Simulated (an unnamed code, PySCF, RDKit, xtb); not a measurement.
# C2H3Ca+: from the formula to a structure, part 2 of 2

Task: start from the formula C2H3Ca+ (charge +1), draw up candidate structures, narrow them down in stages, and characterise the one that lies lowest at 298.15 K.

xtb, the unnamed code and PySCF; isolated molecules.

## (11) c124a at CCSD(T)/def2-TZVPP

File input.yaml:

```yaml
crystal:
  periodic: [false, false, false]
  atoms:
    - {symbol: C, position_ang: [-0.624704, -1.809676, -1.479944]}
    - {symbol: C, position_ang: [-1.276924, -2.270442, -0.549062]}
    - {symbol: Ca, position_ang: [-2.435403, -3.098862, 1.110007]}
    - {symbol: H, position_ang: [-3.286340, -0.792078, 0.660182]}
    - {symbol: H, position_ang: [-0.051740, -1.406747, -2.296659]}
    - {symbol: H, position_ang: [-3.784275, -0.898390, 1.230027]}
basis:
  gaussian:
    orbitals: def2-TZVPP
correlation:
  method: ccsd_t
  frozen_orbitals: {H: 0, C: 1, Ca: 5}
total_charge: 1
```

Launch:

```sh
$ dft run input.yaml --threads 1 --pin off --max-ram 2610MiB --events-out events.jsonl --progress --plain --runs-dir runs
```

The program printed, cut to the lines that bear on the results:

```text
Warning: RAYON_NUM_THREADS=1 ignored (pool sized by the plan → 1); use --threads N
Functional definition: HF
  name "HF"
[...]
989 factors; integrals over basis functions are off by at most 8.8e-4 eV
[...]
mean field -20516.78021271 eV, -753.9777660438 hartree, gradient 1.3e-6 eV, S^2 0.000000; 0 other end points of the search recorded, 0 dependent functions left out
7 core orbitals not correlated: weight in the atoms' cores, before any rotation towards them, 1.000 or more for the frozen orbitals, at most 0.000 for the correlated occupied ones
reference -20516.78021271 eV, -753.9777660438 hartree; 10, 10 occupied and 123, 123 virtual orbitals, 989 factors
second order -14.14822600 eV of doubles, -0.00000000 eV of singles
cycle   1  -14.47184982 eV  change   -3.2e-1 eV  update   9.0e-2
[...]
cycle  11  -14.95538040 eV  change    1.3e-5 eV  update   6.7e-6
perturbative correction -0.60604582 eV, -0.0222717733 hartree
Total energy: -20532.34163893 eV, -754.5496379097 hartree
```

Run time: 20 s. Hardware: 1 thread of Arm Neoverse V2, shared host; peak memory 0.82 GiB.

## (12) The ranking

Energies in kcal/mol from c471ar; G adds the thermal terms to the CCSD(T)/def2-TZVPP energy.

| label | SMILES | spin | PBE0-D3(BJ)/pcseg-1 | HF/def2-TZVPP | MP2/def2-TZVPP | CCSD(T)/def2-TZVPP | G | share at equilibrium | T1 |
| --- | --- | --- | --- | --- | --- | --- | --- | --- | --- |
| c471ar | [H]1[CH]2[CH][Ca]12 ‡ | singlet | 0.0 | 0.0 | 0.0 | 0.0 | 0.0 | 100.0 % | 0.012 |
| c124a | [CH][C][Ca]1[H][H]1 ‡ | singlet | 36.3 | 28.2 | 25.6 | 27.3 | 20.2 | < 0.1 % | 0.012 |

‡ marks the bonded skeleton alone, with all bonds drawn single: no Lewis structure was assigned that passes a check against the bond lengths.

Lowest found: c471ar, `[H]1[CH]2[CH][Ca]12` ‡, a singlet of point group Cs. Bond lengths: C1–C2 1.341 Å, C1–Ca3 2.188 Å, C2–Ca3 2.573 Å, C1–H4 1.092 Å, C2–H5 1.095 Å, C2–H6 1.121 Å. Angles: C1–C2–Ca3 58.3°, C2–C1–Ca3 90.3°, C1–Ca3–C2 31.4°, C1–C2–H5 127.8°, C1–C2–H6 122.9°, Ca3–C2–H5 173.9°, Ca3–C2–H6 64.7°, C2–C1–H4 117.5°, Ca3–C1–H4 152.2°, H5–C2–H6 109.3°.

```xyz
6

C    -2.5403   -1.2637   -0.5077
C    -1.3412   -1.7119   -0.1099
Ca   -3.4520   -3.1748    0.0453
H    -2.5926   -0.2471   -0.9038
H    -0.3852   -1.1789   -0.1311
H    -1.1830   -2.7393    0.3104
```

‡ marks the bonded skeleton alone, with all bonds drawn single: no Lewis structure was assigned that passes a check against the bond lengths.

## (13) Density, orbitals and dipole (PBE0/def2-TZVPD)

File input.yaml:

```yaml
crystal:
  periodic: [false, false, false]
  atoms:
    - symbol: C
      position_ang: [-2.540339, -1.263718, -0.507660]
    - symbol: C
      position_ang: [-1.341181, -1.711947, -0.109916]
    - symbol: Ca
      position_ang: [-3.452029, -3.174771, 0.045303]
    - symbol: H
      position_ang: [-2.592622, -0.247118, -0.903836]
    - symbol: H
      position_ang: [-0.385209, -1.178946, -0.131106]
    - symbol: H
      position_ang: [-1.182973, -2.739256, 0.310418]
basis:
  gaussian:
    orbitals: def2-TZVPD
hamiltonian:
  xc: pbe0
total_charge: 1
output: {forces: true, orbitals: {seedname: orbitals}}
magnetization:
  spin_polarized: false
  initial_magnetization: 0
```

Launch:

```sh
$ dft run input.yaml --threads 1 --pin off --max-ram 2610MiB --events-out events.jsonl --progress --plain --runs-dir runs
```

The program printed, cut to the lines that bear on the results:

```text
Warning: RAYON_NUM_THREADS=1 ignored (pool sized by the plan → 1); use --threads N
[... 2 set-up lines as earlier in the session ...]
[...]
900 factors; their error is unknown
[...]
mean field -20546.96348228 eV, -755.0869807417 hartree, gradient 2.9e-5 eV, S^2 0.000000; 0 other end points of the search recorded, 0 dependent functions left out
[...]
reference -20546.96351769 eV, -755.0869820429 hartree; 17, 17 occupied and 120, 120 virtual orbitals, 900 factors
Total energy: -20546.96351769 eV, -755.0869820429 hartree
Atom 0 at    -2.540339    -1.263718    -0.507660 Å, force     0.141903     0.050434     0.007634 eV/Å
Atom 1 at    -1.341181    -1.711947    -0.109916 Å, force    -0.122120    -0.011806    -0.018691 eV/Å
Atom 2 at    -3.452029    -3.174771     0.045303 Å, force     0.190417     0.136539    -0.015697 eV/Å
Atom 3 at    -2.592622    -0.247118    -0.903836 Å, force     0.021906    -0.165624     0.067141 eV/Å
Atom 4 at    -0.385209    -1.178946    -0.131106 Å, force    -0.178366    -0.100017     0.004200 eV/Å
Atom 5 at    -1.182973    -2.739256     0.310418 Å, force    -0.053740     0.090474    -0.044587 eV/Å
Dipole moment:    -0.795868    -1.229927     0.316191 e Å
```

Run time: 3.6 s. Hardware: 1 thread of Arm Neoverse V2, shared host.

## (14) Frequencies after a tight-binding relaxation (GFN2-xTB)

File start.xyz:

```xyz
6
c471ar
C     -2.540339    -1.263718    -0.507660
C     -1.341181    -1.711947    -0.109916
Ca    -3.452029    -3.174771     0.045303
H     -2.592622    -0.247118    -0.903836
H     -0.385209    -1.178946    -0.131106
H     -1.182973    -2.739256     0.310418
```

Launch:

```sh
$ xtb start.xyz --gfn 2 --ohess tight --chrg 1
```

The program printed, cut to the lines that bear on the results:

```text
* xtb version 6.7.1
[...]
          :  # basis functions                  21          :
[...]
          :  # electrons                        12          :
[...]
          :  Hamiltonian                  GFN2-xTB          :
[...]
          :  net charge                          1          :
          :  unpaired electrons                  0          :
[...]
   *** convergence criteria satisfied after 33 iterations ***
[...]
   *** GEOMETRY OPTIMIZATION CONVERGED AFTER 10 ITERATIONS ***
[...]
   *** convergence criteria satisfied after 3 iterations ***
[...]
         ::                     SUMMARY                     ::
         :::::::::::::::::::::::::::::::::::::::::::::::::::::
         :: total energy              -5.782775450321 Eh    ::
         :: gradient norm              0.000170917445 Eh/a0 ::
         :: HOMO-LUMO gap              2.135535016110 eV    ::
         ::.................................................::
         :: SCC energy                -5.889915441453 Eh    ::
         :: -> isotropic ES            0.125350435686 Eh    ::
         :: -> anisotropic ES         -0.013621311172 Eh    ::
         :: -> anisotropic XC          0.005749138207 Eh    ::
         :: -> dispersion             -0.002601425979 Eh    ::
         :: repulsion energy           0.107139991132 Eh    ::
         :: add. restraining           0.000000000000 Eh    ::
         :: total charge               1.000000000000 e     ::
         :::::::::::::::::::::::::::::::::::::::::::::::::::::
[...]
         6        2.0000           -0.5727419             -15.5851 (HOMO)
         7                         -0.4942623             -13.4496 (LUMO)
[...]
     #   Z          covCN         q      C6AA      α(0)
     1   6          2.670    -0.084    30.072     8.973
     2   6          3.071    -0.048    29.116     8.848
     3  20          1.019     0.666   994.836   125.378
     4   1          0.935     0.168     1.273     1.764
     5   1          0.925     0.154     1.365     1.827
     6   1          0.924     0.143     1.438     1.875
[...]
          | TOTAL ENERGY               -5.782775450318 Eh   |
          | TOTAL ENTHALPY             -5.740062234156 Eh   |
          | TOTAL FREE ENERGY          -5.771858400134 Eh   |
          | GRADIENT NORM               0.000171182063 Eh/α |
[...]
```

## (15) Electronic excitations (TD-CAM-B3LYP/def2-SVPD)

An in-house driver calls PySCF's response routines at TD-CAM-B3LYP/def2-SVPD; it has no typed input.

The program printed:

```text
coarse grid: 6456 points
cycle   1  E = -755.1093195854  dE =  4.501e-01  |g| = 3.862e-01  |ddm| = 3.751e+00
cycle   2  E = -755.1020719333  dE =  7.248e-03  |g| = 4.531e-01  |ddm| = 1.379e+00
cycle   3  E = -755.1634300665  dE = -6.136e-02  |g| = 4.373e-02  |ddm| = 6.868e-01
cycle   4  E = -755.1643703248  dE = -9.403e-04  |g| = 2.763e-02  |ddm| = 1.395e-01
cycle   5  E = -755.1646956014  dE = -3.253e-04  |g| = 5.715e-03  |ddm| = 4.566e-02
cycle   6  E = -755.1647629886  dE = -6.739e-05  |g| = 2.103e-03  |ddm| = 3.811e-02
cycle   7  E = -755.1647718772  dE = -8.889e-06  |g| = 4.736e-04  |ddm| = 1.744e-02
final grid: 51608 points
cycle   8  E = -755.1721749380  dE = -9.025e-06  |g| = 1.708e-03  |ddm| = 3.110e-02
cycle   9  E = -755.1721751297  dE = -1.917e-07  |g| = 1.712e-03  |ddm| = 5.658e-03
cycle  10  E = -755.1721759739  dE = -8.442e-07  |g| = 1.311e-04  |ddm| = 2.202e-03
cycle  11  E = -755.1721759911  dE = -1.722e-08  |g| = 1.202e-04  |ddm| = 7.129e-04
cycle  12  E = -755.1721759978  dE = -6.666e-09  |g| = 3.012e-05  |ddm| = 2.473e-04
cycle  13  E = -755.1721759993  dE = -1.522e-09  |g| = 1.038e-05  |ddm| = 1.677e-04
cycle  14  E = -755.1721759995  dE = -2.123e-10  |g| = 1.740e-06  |ddm| = 8.746e-05
converged SCF energy = -755.1721759995

Static polarisability (au): isotropic 41.299, principal 28.373 41.838 53.687

Singlet excitations
state   eV       nm        f      main configurations
  1   3.2809    377.9   0.02415   H->L 0.92
  2   4.1783    296.7   0.00443   H->L+1 0.80, H->L+4 0.18
  3   4.4437    279.0   0.01304   H-1->L 0.94
  4   4.4809    276.7   0.00250   H->L+5 0.70, H->L+3 0.26
  5   4.6861    264.6   0.00135   H->L+4 0.59, H->L+6 0.28, H->L+1 0.10
  6   4.7064    263.4   0.00855   H->L+2 0.77, H->L+3 0.10, H->L+7 0.08
  7   5.2643    235.5   0.06995   H->L+3 0.53, H->L+5 0.24, H->L+2 0.12
  8   5.6176    220.7   0.01623   H->L+6 0.62, H->L+4 0.16, H->L+9 0.12

Triplet excitations (Tamm-Dancoff, eV): 3.0890 3.7047 4.3031
```

The roots found:

| excited state | energy (eV) | strength |
| --- | --- | --- |
| 1 | 3.281 | 0.0242 |
| 2 | 4.178 | 0.0044 |
| 3 | 4.444 | 0.0130 |
| 4 | 4.481 | 0.0025 |
| 5 | 4.686 | 0.0014 |
| 6 | 4.706 | 0.0086 |
| 7 | 5.264 | 0.0699 |
| 8 | 5.618 | 0.0162 |

## (16) NMR shieldings (GIAO PBE0/pcSseg-1)

An in-house driver calls PySCF's response routines at GIAO PBE0/pcSseg-1; it has no typed input.

The program printed:

```text
coarse grid: 6456 points
cycle   1  E = -754.8970139056  dE =  4.017e-01  |g| = 4.741e-01  |ddm| = 2.991e+00
cycle   2  E = -754.7335727841  dE =  1.634e-01  |g| = 8.594e-01  |ddm| = 1.543e+00
cycle   3  E = -754.9676646357  dE = -2.341e-01  |g| = 4.819e-02  |ddm| = 1.153e+00
cycle   4  E = -754.9681665602  dE = -5.019e-04  |g| = 3.435e-02  |ddm| = 8.235e-02
cycle   5  E = -754.9684340871  dE = -2.675e-04  |g| = 1.072e-02  |ddm| = 3.642e-02
cycle   6  E = -754.9684669043  dE = -3.282e-05  |g| = 1.887e-03  |ddm| = 1.216e-02
cycle   7  E = -754.9684686777  dE = -1.773e-06  |g| = 2.978e-04  |ddm| = 5.206e-03
final grid: 51608 points
cycle   8  E = -754.9722206807  dE = -6.203e-06  |g| = 4.922e-03  |ddm| = 1.124e-02
cycle   9  E = -754.9722150555  dE =  5.625e-06  |g| = 6.507e-03  |ddm| = 1.076e-02
cycle  10  E = -754.9722270985  dE = -1.204e-05  |g| = 4.476e-04  |ddm| = 6.508e-03
cycle  11  E = -754.9722271362  dE = -3.776e-08  |g| = 2.385e-04  |ddm| = 6.118e-04
cycle  12  E = -754.9722271508  dE = -1.452e-08  |g| = 4.753e-05  |ddm| = 2.050e-04
cycle  13  E = -754.9722271514  dE = -6.321e-10  |g| = 7.405e-06  |ddm| = 5.306e-05
converged SCF energy = -754.9722271514

GIAO shielding tensors (ppm)
atom      isotropic    diamagn.    paramagn.     s11        s22        s33       span
  0 C      -34.509     244.853    -279.362   -168.689    -52.983    118.145    286.834
  1 C       38.952     255.205    -216.253   -111.163     96.687    131.333    242.496
  2 Ca    1153.071    1416.923    -263.851   1043.161   1059.857   1356.197    313.036
  3 H       22.696      29.531      -6.836     16.021     25.649     26.417     10.397
  4 H       23.828      31.351      -7.522     20.845     23.417     27.223      6.377
  5 H       24.785      29.075      -4.290     20.240     25.540     28.574      8.335
```

Isotropic shieldings (absolute, not shifts):

| atoms | shielding (ppm) |
| --- | --- |
| C1 | -34.5 |
| C2 | 39.0 |
| Ca3 | 1153.1 |
| H4 | 22.70 |
| H5 | 23.83 |
| H6 | 24.78 |

## (17) One electron fewer at the same geometry (PBE0/def2-TZVPD)

File input.yaml:

```yaml
crystal:
  periodic: [false, false, false]
  atoms:
    - {symbol: C, position_ang: [-2.540339, -1.263718, -0.507660]}
    - {symbol: C, position_ang: [-1.341181, -1.711947, -0.109916]}
    - {symbol: Ca, position_ang: [-3.452029, -3.174771, 0.045303]}
    - {symbol: H, position_ang: [-2.592622, -0.247118, -0.903836]}
    - {symbol: H, position_ang: [-0.385209, -1.178946, -0.131106]}
    - {symbol: H, position_ang: [-1.182973, -2.739256, 0.310418]}
basis:
  gaussian:
    orbitals: def2-TZVPD
total_charge: 2
magnetization:
  spin_polarized: true
  initial_magnetization: 1
hamiltonian:
  xc: {name: PBE0}
```

Launch:

```sh
$ dft run input.yaml --threads 1 --pin off --max-ram 2610MiB --events-out events.jsonl --progress --plain --runs-dir runs
```

The program printed:

```text
Warning: RAYON_NUM_THREADS=1 ignored (pool sized by the plan → 1); use --threads N
[... 2 set-up lines as earlier in the session ...]
  parameter a = 0.25
  parameter kappa = 0.804
  parameter beta = 0.06672455060314922
  exchange = (1 - a)*pbe_x(kappa = kappa, mu = beta*pi^2/3) + a*exact_x
  correlation = pbe_c(beta = beta)
900 factors; their error is unknown
mean field evaluation 1: about -20515.2290 eV, gradient 6.1e1 eV
mean field evaluation 2: about -20458.3658 eV, gradient 1.1e2 eV
mean field evaluation 4: about -20533.4527 eV, gradient 4.3e0 eV
mean field evaluation 8: about -20533.5341 eV, gradient 2.3e-1 eV
mean field evaluation 16: about -20533.5722 eV, gradient 8.7e-4 eV
mean field -20533.57220204 eV, -754.5948602698 hartree, gradient 4.6e-5 eV, S^2 0.763107; 2 other end points of the search recorded, 0 dependent functions left out
reference -20533.57222802 eV, -754.5948612246 hartree; 17, 16 occupied and 120, 121 virtual orbitals, 900 factors
Total energy: -20533.57222802 eV, -754.5948612246 hartree
```

It took 7.2 s on 1 thread of Arm Neoverse V2, shared host.

Difference from the parent: 13.39 eV.

## (18) One electron more at the same geometry (PBE0/def2-TZVPD)

Edit input.yaml of step 17 so:

```diff
@@ -1 +1,4 @@
+basis:
+  gaussian:
+    orbitals: def2-TZVPD
 crystal:
@@ -9,6 +12,2 @@
     - {symbol: H, position_ang: [-1.182973, -2.739256, 0.310418]}
-basis:
-  gaussian:
-    orbitals: def2-TZVPD
-total_charge: 2
 magnetization:
@@ -18 +17,3 @@
   xc: {name: PBE0}
+scf:
+  lower_state_search: "off"
```

Launch:

```sh
$ dft run input.yaml --threads 1 --pin off --max-ram 2610MiB --events-out events.jsonl --progress --plain --runs-dir runs
```

The program printed, cut to the lines that bear on the results:

```text
Warning: RAYON_NUM_THREADS=1 ignored (pool sized by the plan → 1); use --threads N
[... 2 set-up lines as earlier in the session ...]
[...]
900 factors; their error is unknown
[...]
mean field -20552.25475440 eV, -755.2814314055 hartree, gradient 3.2e-6 eV, S^2 0.750445; 0 other end points of the search recorded, 0 dependent functions left out
reference -20552.25479033 eV, -755.2814327258 hartree; 18, 17 occupied and 119, 120 virtual orbitals, 900 factors
Total energy: -20552.25479033 eV, -755.2814327258 hartree
Checks for a lower state left out: stability, starts, cluster_reference, orbital_swaps, neighbouring_geometries, increment
```

Run time: 3.6 s. Hardware: 1 thread of Arm Neoverse V2, shared host.

Parent less the species with the added electron: 5.29 eV.

## (19) The triplet at the same geometry (PBE0/def2-TZVPD)

Edit input.yaml of step 18 so:

```diff
@@ -1,4 +1 @@
-basis:
-  gaussian:
-    orbitals: def2-TZVPD
 crystal:
@@ -12,8 +9,6 @@
     - {symbol: H, position_ang: [-1.182973, -2.739256, 0.310418]}
-magnetization:
-  spin_polarized: true
-  initial_magnetization: 1
-hamiltonian:
-  xc: {name: PBE0}
-scf:
-  lower_state_search: "off"
+basis:
+  gaussian: {orbitals: def2-TZVPD}
+total_charge: 1
+magnetization: {spin_polarized: true, initial_magnetization: 2}
+hamiltonian: {xc: pbe0}
```

Launch:

```sh
$ dft run input.yaml --threads 1 --pin off --max-ram 2610MiB --events-out events.jsonl --progress --plain --runs-dir runs
```

The program printed, cut to the lines that bear on the results:

```text
Warning: RAYON_NUM_THREADS=1 ignored (pool sized by the plan → 1); use --threads N
[... 7 set-up lines as earlier in the session ...]
900 factors; their error is unknown
mean field evaluation 1: about -20522.8662 eV, gradient 6.2e1 eV
mean field evaluation 2: about -20351.0165 eV, gradient 1.5e2 eV
mean field evaluation 4: about -20542.4623 eV, gradient 1.3e1 eV
mean field evaluation 8: about -20543.3749 eV, gradient 1.7e-1 eV
mean field evaluation 16: about -20543.4170 eV, gradient 4.4e-3 eV
mean field evaluation 32: about -20542.3496 eV, gradient 1.1e1 eV
mean field -20543.89517470 eV, -754.9742225179 hartree, gradient 5.9e-6 eV, S^2 2.015500; 7 other end points of the search recorded, 0 dependent functions left out
reference -20543.89521578 eV, -754.9742240277 hartree; 18, 16 occupied and 119, 121 virtual orbitals, 900 factors
Total energy: -20543.89521578 eV, -754.9742240277 hartree
```

Wall time 19 s (1 thread of Arm Neoverse V2, shared host).

It lies 3.07 eV above the singlet.

## (20) Stability of the closed-shell solution (PBE0/def2-SVP)

File geometry.xyz:

```xyz
6

C     -2.540339    -1.263718    -0.507660
C     -1.341181    -1.711947    -0.109916
Ca    -3.452029    -3.174771     0.045303
H     -2.592622    -0.247118    -0.903836
H     -0.385209    -1.178946    -0.131106
H     -1.182973    -2.739256     0.310418
```

File input.py:

```python
# C2H3Ca
from pyscf import gto, dft

mol = gto.M(
    atom='geometry.xyz',
    basis='def2-svp',
    charge=1,
    spin=0,
    max_memory=1860,
    verbose=3,
)

mf = dft.RKS(mol, xc='pbe0')
mf = mf.density_fit(auxbasis='def2-universal-jkfit')
mf.max_cycle = 100
mf.grids.level = 3
mf.kernel()
if not mf.converged:
    mf = mf.newton().run(mf.mo_coeff, mf.mo_occ)

e_final = mf.e_tot
print(f'total energy: {e_final:.8f} hartree')
mo_i, mo_e, stable_i, stable_e = mf.stability(internal=True, external=True, return_status=True)
print('stable: internal', stable_i, 'external', stable_e)
```

Launch:

```sh
$ OMP_NUM_THREADS=1 python input.py
```

The program printed:

```text
converged SCF energy = -754.9163489541
total energy: -754.91634895 hartree
<class 'pyscf.df.df_jk.DFRKS'> wavefunction is stable in the internal stability analysis
<class 'pyscf.df.df_jk.DFRKS'> wavefunction is stable in the real -> complex stability analysis
<class 'pyscf.df.df_jk.DFRKS'> wavefunction is stable in the RHF/RKS -> UHF/UKS stability analysis
stable: internal True external True
```

## (21) Outcome

This closing draws on all 2 parts.

```
                                                      quantity                                                                             value
                                        lowest structure found                                                [H]1[CH]2[CH][Ca]12 ‡, singlet, Cs
                                                 next finalist                         [CH][C][Ca]1[H][H]1 ‡, singlet, 20.2 kcal/mol higher in G
                     share at equilibrium, among the finalists                                                                           100.0 %
                                                        funnel  9 starts, 5 minima at GFN2-xTB, 7 screening runs, 1 rescued, 3 relaxed, 2 ranked
harmonic wavenumbers, lowest and highest (PBE0-D3(BJ)/pcseg-1)                                                                 277 and 3204 cm⁻¹
                           rotational constants, same geometry                                                         1.13, 0.1839, 0.1581 cm⁻¹
                                 HOMO energy (PBE0/def2-TZVPD)                                                                         -11.11 eV
                                 LUMO energy (PBE0/def2-TZVPD)                                                                          -6.62 eV
                               HOMO–LUMO gap (PBE0/def2-TZVPD)                                                                           4.48 eV
                    lowest excitation (TD-CAM-B3LYP/def2-SVPD)                                                               3.28 eV (f = 0.024)
                  strongest of the states computed, same level                                                               5.26 eV (f = 0.070)
           lowest triplet excitation, same level, Tamm-Dancoff                                                                           3.09 eV
                                    vertical ionisation energy                                                                          13.39 eV
                vertical recombination energy (electron added)                                                                           5.29 eV
                                 vertical triplet less singlet                                                                          +3.07 eV
```

**Reading.** The lowest structure found is `[H]1[CH]2[CH][Ca]12` ‡. Among the finalists first place is clear (20.2 kcal/mol); structures outside the list aren't covered. PBE0-D3(BJ)/pcseg-1, HF/def2-TZVPP and MP2/def2-TZVPP already put its bonding pattern lowest among the structures in one piece. Lowest found is not proven lowest: the search is finite, and each finalist counts with one conformer. Patterns outside the rules of the enumeration were met only by chance. Bonds to the alkali or alkaline-earth atom are largely ionic, and its place along soft bends is ill-defined.

‡ marks the bonded skeleton alone, with all bonds drawn single: no Lewis structure was assigned that passes a check against the bond lengths.
